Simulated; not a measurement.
# InSbCO: the cost of one run

Program: an electronic-structure code. Level of theory: DFT PBE+D3(BJ), scalar-relativistic, plane waves, PAW. These are calculated values, not measurements.

14 further runs of the same task are left out: 14 set aside as unsound or not needed. Runs told in other sessions of the task aren't counted.

### 1 Starting point

Symmetry: P3m1, No. 156, trigonal system. The conventional cell has a = 4.645 Å, b = 4.645 Å, c = 28.000 Å, α = 90.00°, β = 90.00°, γ = 120.00°. Around In (site symmetry 3m) lie 3 Sb at 2.79 Å. Around Sb (site symmetry 3m) lie 3 In at 2.79 Å.

Coordinates:

```cif
data_structure
_symmetry_space_group_name_H-M 'P 1'
_symmetry_Int_Tables_number 1
_cell_length_a 4.6453
_cell_length_b 4.6453
_cell_length_c 28.0000
_cell_angle_alpha 90.000
_cell_angle_beta 90.000
_cell_angle_gamma 120.000
_cell_volume 523.26
loop_
_atom_site_label
_atom_site_type_symbol
_atom_site_fract_x
_atom_site_fract_y
_atom_site_fract_z
_atom_site_occupancy
In1 In 0.33333 0.66667 0.51383 1
Sb1 Sb 0.66667 0.33333 0.48617 1
```

This sheet was relaxed beforehand with the same method; its gap on the mesh is 0.76 eV.

### 2 The grid

Atoms count from 1 in the order of the input.

CO stands on one site of a rigid substrate while its tilt and height are varied at a fixed bond length.

First coordinate, tilt of the C3-O4 axis from the surface normal: 7 values from 0 to 90 °. Second coordinate, height of C3 above the plane of In1: 6 values from 1.42 to 2.97 Å.

Nothing else is relaxed. Points are written as (first, second).

### 3 The run at (15°, 2.47 Å)

A dipole layer in the vacuum cancels the field that periodic copies would set up if the slab's two faces differ.

Contents of input.yaml:

```yaml
crystal:
  lattice:
    - [4.6453220799, 0.0, 0.0]
    - [-2.32266104, 4.0229669299, 0.0]
    - [0.0, 0.0, 18.77455784]
  atoms:
    - { symbol: In, position: [0.3333333333, 0.6666666667, 0.2543100019] }
    - { symbol: Sb, position: [0.6666666667, 0.3333333333, 0.2130542852] }
    - { symbol: C, position: [0.0, 0.5, 0.385871023] }
    - { symbol: O, position: [0.0646306299, 0.5, 0.4455514676] }
basis:
  ecutwfc: 420
kpoints:
  mp_grid: { grid: [6, 6, 1] }
hamiltonian:
  xc: pbe
  pseudopotentials: { kind: paw, paw: { folder: soft_1 } }
  dispersion: d3bj
scf:
  occupations: { method: gaussian, width: 0.05 }
output:
  forces: true
  eigenvalues: true
efield:
  axis: 3
  dipole_correction: true
  ramp_width: 0.04
```

Launch:

```bash
$ dft run input.yaml --threads 1 --pin off --max-ram 3072MiB --backend cpu --events-out ev --progress --plain --runs-dir out
```

What time and memory should one allow on 1 thread of Arm Neoverse V1, shared host?

About 21 s, with a peak of 0.52 GiB.
